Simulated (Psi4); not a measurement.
# CHBClN (SMILES N#CBCl): BHLYP/6-311+G(d,p)

What is the vertical ionisation energy of CHBClN at BHLYP/6-311+G**? 

Program for the calculation: Psi4 1.11.

4 further runs of the same task are left out: 4 set aside as unsound or not needed.

**1. The system as given**

CHBClN: 5 atoms, total charge 0, spin state singlet. As SMILES, `N#CBCl`. The shape is that of a PBE0-D4/def2-TZVP optimisation.

Bond lengths: N1–C2 1.152 Å, C2–B3 1.528 Å, B3–Cl4 1.723 Å, B3–H5 1.187 Å. Angles: N1–C2–B3 178.6°, C2–B3–Cl4 119.2°, C2–B3–H5 120.7°, Cl4–B3–H5 120.1°.

**2. Energy and forces at BHLYP/6-311+G(d,p)**

File chbcln.xyz:

```xyz
5
CHBClN
N      1.053200    -1.411100     1.218200
C      0.513400    -0.630900     0.564200
B     -0.176600     0.429700    -0.293300
Cl    -1.594500     0.005200    -1.176200
H      0.254400     1.533500    -0.354200
```

File run.py:

```python
import psi4

psi4.set_memory('1600 MB')
psi4.set_num_threads(1)
psi4.set_output_file('psi4.out', False)

with open('chbcln.xyz') as f:
    atoms = ''.join(f.readlines()[2:])
m = psi4.geometry('0 1\n' + atoms + 'symmetry c1')

psi4.set_options({
    'reference': 'rks',
    'puream': True,
    'e_convergence': 1e-09,
    'd_convergence': 1e-08,
    'scf_type': 'pk',
    'dft_radial_points': 99,
    'dft_spherical_points': 590,
})

e_tot = psi4.gradient("bhhlyp/6-311+G**", molecule=m)
print('gradient / Eh bohr^-1')
print(e_tot.np.round(6))
```

Launch:

```console
$ python run.py
```

psi4.out:

```text
[...]
  Running in c1 symmetry.
[...]
  Nuclear repulsion =  106.510896882930652
[...]
  Multiplicity = 1
[...]
  Nalpha       = 18
  Nbeta        = 18
[...]
    Number of basis functions: 102
[...]
   @RKS iter   1:  -578.39754106904911   -7.43314e-01   4.43242e-03 DIIS/ADIIS
[...]
   @RKS iter  12:  -578.50103569133364   -1.81899e-11   6.49190e-09 DIIS
[...]
    Orbital Energies [Eh]
    ---------------------
    Doubly Occupied:
       1A   -102.849344     2A    -14.839930     3A    -10.631851
       4A     -9.927332     5A     -7.578292     6A     -7.574959
       7A     -7.572801     8A     -7.195443     9A     -1.064879
      10A     -0.995567    11A     -0.711429    12A     -0.561360
      13A     -0.519562    14A     -0.476548    15A     -0.459750
      16A     -0.424432    17A     -0.422686    18A     -0.405984
[...]
  @RKS Final Energy:  -578.50103569133364
   => Energetics <=
    Nuclear Repulsion Energy =            106.5108968829306519
    One-Electron Energy =               -1005.0254840349743972
    Two-Electron Energy =                 343.1439650425575678
    DFT Exchange-Correlation Energy =     -23.1304135818474137
    Empirical Dispersion Energy =           0.0000000000000000
    VV10 Nonlocal Energy =                  0.0000000000000000
    Total Energy =                       -578.5010356913336409
[...]
 Multipole Moments:
 ------------------------------------------------------------------------------------
     Multipole            Electronic (a.u.)      Nuclear  (a.u.)        Total (a.u.)
 ------------------------------------------------------------------------------------
 L = 1.  Multiply by 2.5417464519 to convert [e a0] to [Debye]
 Dipole X            :         -1.7549319            1.3957032           -0.3592287
 Dipole Y            :          0.0437619            0.7599187            0.8036806
 Dipole Z            :         -1.2846720            0.7534152           -0.5312569
 Magnitude           :                                                    1.0281934
[...]
  -Total Gradient:
     Atom            X                  Y                   Z
    ------   -----------------  -----------------  -----------------
       1        0.011479583823    -0.016564210593     0.013896798581
       2       -0.012168992449     0.016640149369    -0.014423153674
       3       -0.004169603475    -0.006658847985    -0.000759774640
       4        0.002831400360     0.000610897582     0.001840076918
       5        0.002029456093     0.005967343485    -0.000551035530
[...]
```

The script printed:

```text
gradient / Eh bohr^-1
[[ 0.01148  -0.016564  0.013897]
 [-0.012169  0.01664  -0.014423]
 [-0.00417  -0.006659 -0.00076 ]
 [ 0.002831  0.000611  0.00184 ]
 [ 0.002029  0.005967 -0.000551]]
```

Run time: 26 s. Hardware: 1 thread of AMD EPYC 7R43 (Zen 3), shared host; peak memory 0.64 GiB.

**3. The doublet cation at the same level**

File calc.dat:

```
memory 1600 MB

molecule mol {
  1 2
  N      1.053200    -1.411100     1.218200
  C      0.513400    -0.630900     0.564200
  B     -0.176600     0.429700    -0.293300
  Cl    -1.594500     0.005200    -1.176200
  H      0.254400     1.533500    -0.354200
  symmetry c1
}

set basis 6-311+G**
set reference uks
set puream true
set e_convergence 1e-09
set d_convergence 1e-08
set scf_type pk
set dft_radial_points 99
set dft_spherical_points 590
set maxiter 200

e = gradient("bhhlyp")
```

Launch:

```console
$ psi4 -i calc.dat -o calc.out -n 1
```

calc.out:

```text
[...]
  Running in c1 symmetry.
[...]
  Nuclear repulsion =  106.510896882930652
[...]
  Multiplicity = 2
[...]
  Nalpha       = 18
  Nbeta        = 17
[...]
    Number of basis functions: 102
[...]
   @UKS iter   1:  -577.88505255283530   -2.30825e-01   5.04462e-03 DIIS/ADIIS
[...]
   @UKS iter  21:  -578.04756143351813   -2.36469e-11   8.93373e-09 DIIS
[...]
   @S^2 Observed:                7.565370629E-01
[...]
    Orbital Energies [Eh]
    ---------------------
    Alpha Occupied:
       1A   -103.224411     2A    -15.052570     3A    -10.841793
       4A    -10.296612     5A     -7.959239     6A     -7.942761
       7A     -7.938633     8A     -7.457038     9A     -1.345590
      10A     -1.265969    11A     -0.962484    12A     -0.855894
      13A     -0.818111    14A     -0.765753    15A     -0.743070
      16A     -0.666955    17A     -0.633504    18A     -0.626532
    Alpha Virtual:
      19A     -0.310673    20A     -0.189386    21A     -0.144683
      22A     -0.127706    23A     -0.104329    24A     -0.101167
      25A     -0.087541    26A     -0.084556    27A     -0.064595
[...]
  @UKS Final Energy:  -578.04756143351813
   => Energetics <=
    Nuclear Repulsion Energy =            106.5108968829306519
    One-Electron Energy =                -994.8705237693188792
    Two-Electron Energy =                 333.2519104461545680
    DFT Exchange-Correlation Energy =     -22.9398449932843533
    Empirical Dispersion Energy =           0.0000000000000000
    VV10 Nonlocal Energy =                  0.0000000000000000
    Total Energy =                       -578.0475614335180126
[...]
 Multipole Moments:
 ------------------------------------------------------------------------------------
     Multipole            Electronic (a.u.)      Nuclear  (a.u.)        Total (a.u.)
 ------------------------------------------------------------------------------------
 L = 1.  Multiply by 2.5417464519 to convert [e a0] to [Debye]
 Dipole X            :         -2.3892260            1.3957032           -0.9935228
 Dipole Y            :          0.5668070            0.7599187            1.3267256
 Dipole Z            :         -1.9203672            0.7534152           -1.1669520
 Magnitude           :                                                    2.0270830
[...]
  -Total Gradient:
     Atom            X                  Y                   Z
    ------   -----------------  -----------------  -----------------
       1        0.010103831710    -0.014401770747     0.012171641174
       2       -0.001196517044     0.004137841268    -0.002260896390
       3       -0.021886682520     0.018607537374    -0.022118024046
       4        0.007959442128    -0.001780254827     0.006360317385
       5        0.005021789764    -0.006567603842     0.005849746785
[...]
```

Run time: 53 s. Hardware: 1 thread of AMD EPYC 7R43 (Zen 3), shared host; peak memory 0.64 GiB.

**4. Summary of results**

Level: BHLYP/6-311+G**.

| quantity | value |
| --- | --- |
| singlet CHBClN: total energy | -578.50104 Eh |
| singlet CHBClN: dipole moment | 2.61 D |
| singlet CHBClN: HOMO energy | -11.05 eV |
| singlet CHBClN: LUMO energy | -2.18 eV |
| singlet CHBClN: HOMO–LUMO gap | 8.87 eV |
| singlet CHBClN: largest force on an atom | 1.294 eV/Å |
| doublet cation: total energy | -578.04756 Eh |
| doublet cation: HOMO energy (highest over α and β) | -16.98 eV |
| doublet cation: LUMO energy (lowest over α and β) | -13.67 eV |
| doublet cation: ⟨S²⟩ | 0.757 |
| doublet cation: largest force on an atom | 1.864 eV/Å |
| vertical ionisation energy (to the doublet cation) | 12.340 eV |

What this shows: Removing an electron at fixed nuclei costs 12.34 eV (1191 kJ/mol). The largest force (singlet CHBClN) is 1.29 eV/Å: the shape isn't a stationary point for this species at this level. The negative HOMO energy of the first species, 11.05 eV, lies 1.29 eV below that difference.
